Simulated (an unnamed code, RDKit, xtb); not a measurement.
# Isomers of C4H8BF3, a sample narrowed down, part 2 of 2

A sample of isomers of C4H8BF3 is drawn. Aim: find which of them has the lowest free energy at 298.15 K, then its properties. The sample is small against all isomers, and the most stable one of this formula need not be in it.

xtb, the unnamed code and PySCF; isolated molecules.

**10. c400a at MP2/def2-TZVPP**

The input, input.yaml:

```yaml
crystal:
  periodic: [false, false, false]
  atoms:
    - {symbol: C, position_ang: [-0.443259, -0.697947, -2.751267]}
    - {symbol: C, position_ang: [0.399889, -0.554953, -1.497034]}
    - {symbol: C, position_ang: [-0.045376, -1.398643, -0.287285]}
    - {symbol: C, position_ang: [1.076797, -1.537194, 0.751133]}
    - {symbol: B, position_ang: [-1.344297, -0.727155, 0.317520]}
    - {symbol: F, position_ang: [0.372889, 0.799318, -1.088139]}
    - {symbol: F, position_ang: [-2.495782, -0.681247, -0.359376]}
    - {symbol: F, position_ang: [-1.361860, -0.196425, 1.538647]}
    - {symbol: H, position_ang: [-0.365491, -1.728234, -3.152393]}
    - {symbol: H, position_ang: [-0.084785, 0.004700, -3.528333]}
    - {symbol: H, position_ang: [-1.508904, -0.483347, -2.544057]}
    - {symbol: H, position_ang: [1.465787, -0.783578, -1.729950]}
    - {symbol: H, position_ang: [-0.336436, -2.401935, -0.673379]}
    - {symbol: H, position_ang: [1.955453, -2.065574, 0.327040]}
    - {symbol: H, position_ang: [1.413874, -0.536997, 1.088334]}
    - {symbol: H, position_ang: [0.744662, -2.096482, 1.647635]}
basis:
  gaussian: {orbitals: def2-TZVPP}
correlation: {method: mp2, frozen_orbitals: {C: 1, H: 0, F: 1, B: 1}}
```

The run is started by

```
$ dft run input.yaml --threads 4 --pin off --max-ram 7830MiB --events-out events.jsonl --progress --plain --runs-dir runs
```

What it wrote:

```text
Warning: RAYON_NUM_THREADS=4 ignored (pool sized by the plan → 4); use --threads N
Functional definition: HF
  name "HF"
  exchange = exact_x
  correlation = 0
2197 factors; integrals over basis functions are off by at most 9.9e-4 eV
mean field evaluation 1: about -13041.6207 eV, gradient 4.8e1 eV
mean field evaluation 2: about -13041.8918 eV, gradient 4.8e1 eV
mean field evaluation 4: about -13046.9799 eV, gradient 5.0e0 eV
mean field evaluation 8: about -13047.0597 eV, gradient 3.0e-1 eV
mean field -13047.06005378 eV, -479.4706133616 hartree, gradient 1.5e-6 eV, S^2 0.000000; 0 other end points of the search recorded, 0 dependent functions left out
8 core orbitals not correlated: weight in the atoms' cores, before any rotation towards them, 1.000 or more for the frozen orbitals, at most 0.000 for the correlated occupied ones
reference -13047.06005378 eV, -479.4706133616 hartree; 24, 24 occupied and 328, 328 virtual orbitals, 2197 factors
second order -41.65660332 eV of doubles, -0.00000000 eV of singles
Total energy: -13088.71665710 eV, -481.0014652977 hartree
```

Wall time 6.9 s (4 threads of Intel Xeon Platinum 8375C at 2.90GHz (Ice Lake), shared host); peak memory 1.4 GiB.

**11. c707a at CCSD(T)/def2-SVP**

The input, input.yaml:

```yaml
crystal:
  periodic: [false, false, false]
  atoms:
    - symbol: C
      position_ang: [1.064435, 1.147327, -0.509591]
    - symbol: C
      position_ang: [0.104118, 0.068073, -1.020661]
    - symbol: C
      position_ang: [-1.295543, 0.300184, -0.459012]
    - symbol: C
      position_ang: [0.594863, -1.351731, -0.694268]
    - symbol: B
      position_ang: [1.908809, -1.808944, -1.412550]
    - symbol: F
      position_ang: [-2.182179, -0.660079, -0.932997]
    - symbol: F
      position_ang: [2.369253, -1.202488, -2.511302]
    - symbol: F
      position_ang: [2.623146, -2.850075, -0.979436]
    - symbol: H
      position_ang: [2.067961, 1.027044, -0.963659]
    - symbol: H
      position_ang: [0.707735, 2.167845, -0.757778]
    - symbol: H
      position_ang: [1.182610, 1.089224, 0.593424]
    - symbol: H
      position_ang: [0.028110, 0.161105, -2.126903]
    - symbol: H
      position_ang: [-1.676766, 1.304779, -0.750844]
    - symbol: H
      position_ang: [-1.280953, 0.243176, 0.654936]
    - symbol: H
      position_ang: [0.706408, -1.491824, 0.404570]
    - symbol: H
      position_ang: [-0.194454, -2.081376, -0.990880]
basis:
  gaussian:
    orbitals: def2-SVP
magnetization:
  spin_polarized: false
  initial_magnetization: 0
correlation:
  method: ccsd_t
  frozen_orbitals: {C: 1, H: 0, F: 1, B: 1}
```

The run is started by

```
$ dft run input.yaml --threads 4 --pin off --max-ram 7830MiB --events-out events.jsonl --progress --plain --runs-dir runs
```

What it wrote, shortened:

```text
Warning: RAYON_NUM_THREADS=4 ignored (pool sized by the plan → 4); use --threads N
Functional definition: HF
  name "HF"
[...]
1528 factors; integrals over basis functions are off by at most 1.3e-3 eV
[...]
mean field -13031.47498283 eV, -478.8978725681 hartree, gradient 1.9e-6 eV, S^2 0.000000; 0 other end points of the search recorded, 0 dependent functions left out
8 core orbitals not correlated: weight in the atoms' cores, before any rotation towards them, 1.000 or more for the frozen orbitals, at most 0.000 for the correlated occupied ones
reference -13031.47498283 eV, -478.8978725681 hartree; 24, 24 occupied and 120, 120 virtual orbitals, 1528 factors
second order -32.61281184 eV of doubles, -0.00000000 eV of singles
cycle   1  -33.37273422 eV  change   -7.6e-1 eV  update   1.2e-1
[...]
cycle   9  -34.27329900 eV  change    4.0e-6 eV  update   1.5e-5
perturbative correction -0.82733934 eV, -0.0304041601 hartree
Total energy: -13066.57562117 eV, -480.1877972350 hartree
```

It took 27 s on 4 threads of Intel Xeon Platinum 8375C at 2.90GHz (Ice Lake), shared host; peak memory 1.7 GiB.

**12. Putting it together**

Energies in kcal/mol from c400a; G adds the thermal terms to the CCSD(T)/def2-SVP + MP2/def2-TZVPP - MP2/def2-SVP energy. The columns left of the relaxed level are at the tight-binding geometries.

| label | SMILES | spin | GFN2-xTB | HF/STO-3G | r2SCAN-D4/def2-SVP | PBE-D3(BJ)/def2-SVP | HF/def2-SVP | MP2/def2-SVP | CCSD(T)/def2-SVP + MP2/def2-TZVPP - MP2/def2-SVP | G | share at equilibrium | T1 |
| --- | --- | --- | --- | --- | --- | --- | --- | --- | --- | --- | --- | --- |
| c400a | C[C@@H](F)[C@@H](C)B(F)F | singlet | 0.0 | 0.0 | 0.0 | 0.0 | 0.0 | 0.0 | 0.0 | 0.0 | 89.5 % | 0.011 |
| c707a | C[C@H](CF)CB(F)F | singlet | -1.2 | 1.3 | 2.4 | 2.3 | 1.3 | 2.0 | 1.4 | 1.3 | 10.5 % | 0.011 |

Lowest found: c400a, `C[C@@H](F)[C@@H](C)B(F)F`, a singlet. Bond lengths: C1–C2 1.518 Å, C2–C3 1.541 Å, C3–C4 1.535 Å, C3–B5 1.582 Å, C2–F6 1.415 Å, B5–F7 1.336 Å, B5–F8 1.332 Å, C1–H9 1.108 Å, C1–H10 1.107 Å, C1–H11 1.107 Å, C2–H12 1.115 Å, C3–H13 1.114 Å, C4–H14 1.110 Å, C4–H15 1.108 Å, C4–H16 1.108 Å. Some angles: C1–C2–C3 115.9°, C1–C2–F6 108.6°, C3–C2–F6 107.0°, C2–C3–C4 111.7°, C2–C3–B5 107.8°, C4–C3–B5 112.3°, C3–B5–F7 121.9°, C3–B5–F8 122.0°, F7–B5–F8 116.1°, C1–C2–H12 109.8°.

```xyz
16

C    -0.4433   -0.6979   -2.7513
C     0.3999   -0.5550   -1.4970
C    -0.0454   -1.3986   -0.2873
C     1.0768   -1.5372    0.7511
B    -1.3443   -0.7272    0.3175
F     0.3729    0.7993   -1.0881
F    -2.4958   -0.6812   -0.3594
F    -1.3619   -0.1964    1.5386
H    -0.3655   -1.7282   -3.1524
H    -0.0848    0.0047   -3.5283
H    -1.5089   -0.4833   -2.5441
H     1.4658   -0.7836   -1.7300
H    -0.3364   -2.4019   -0.6734
H     1.9555   -2.0656    0.3270
H     1.4139   -0.5370    1.0883
H     0.7447   -2.0965    1.6476
```

**13. What came out**

The summary covers parts 1 to 2.

```
                                 quantity                                                                    value
                   lowest structure found                                        C[C@@H](F)[C@@H](C)B(F)F, singlet
                            next finalist                      C[C@H](CF)CB(F)F, singlet, 1.3 kcal/mol higher in G
share at equilibrium, among the finalists                                                                   89.5 %
                                   funnel  19 starts, 17 minima at GFN2-xTB, 6 screening runs, 3 relaxed, 2 ranked
```

**Reading.** The lowest structure found is `C[C@@H](F)[C@@H](C)B(F)F`. Its margin of 1.3 kcal/mol is inside the likely error of CCSD(T)/def2-SVP + MP2/def2-TZVPP - MP2/def2-SVP with harmonic terms (about 1.5 kcal/mol), so the order of the first two is not settled. HF/STO-3G, r2SCAN-D4/def2-SVP, PBE-D3(BJ)/def2-SVP, HF/def2-SVP and MP2/def2-SVP already put its bonding pattern lowest among the structures in one piece; GFN2-xTB favours the singlet C[C@H](CF)CB(F)F. 3 minima inside the window were never screened. Lowest found is not proven lowest: the search is finite, and each finalist counts with one conformer. Only 5 drawn patterns were tried, so whole families of isomers are missing, and the result ranks this sample alone.
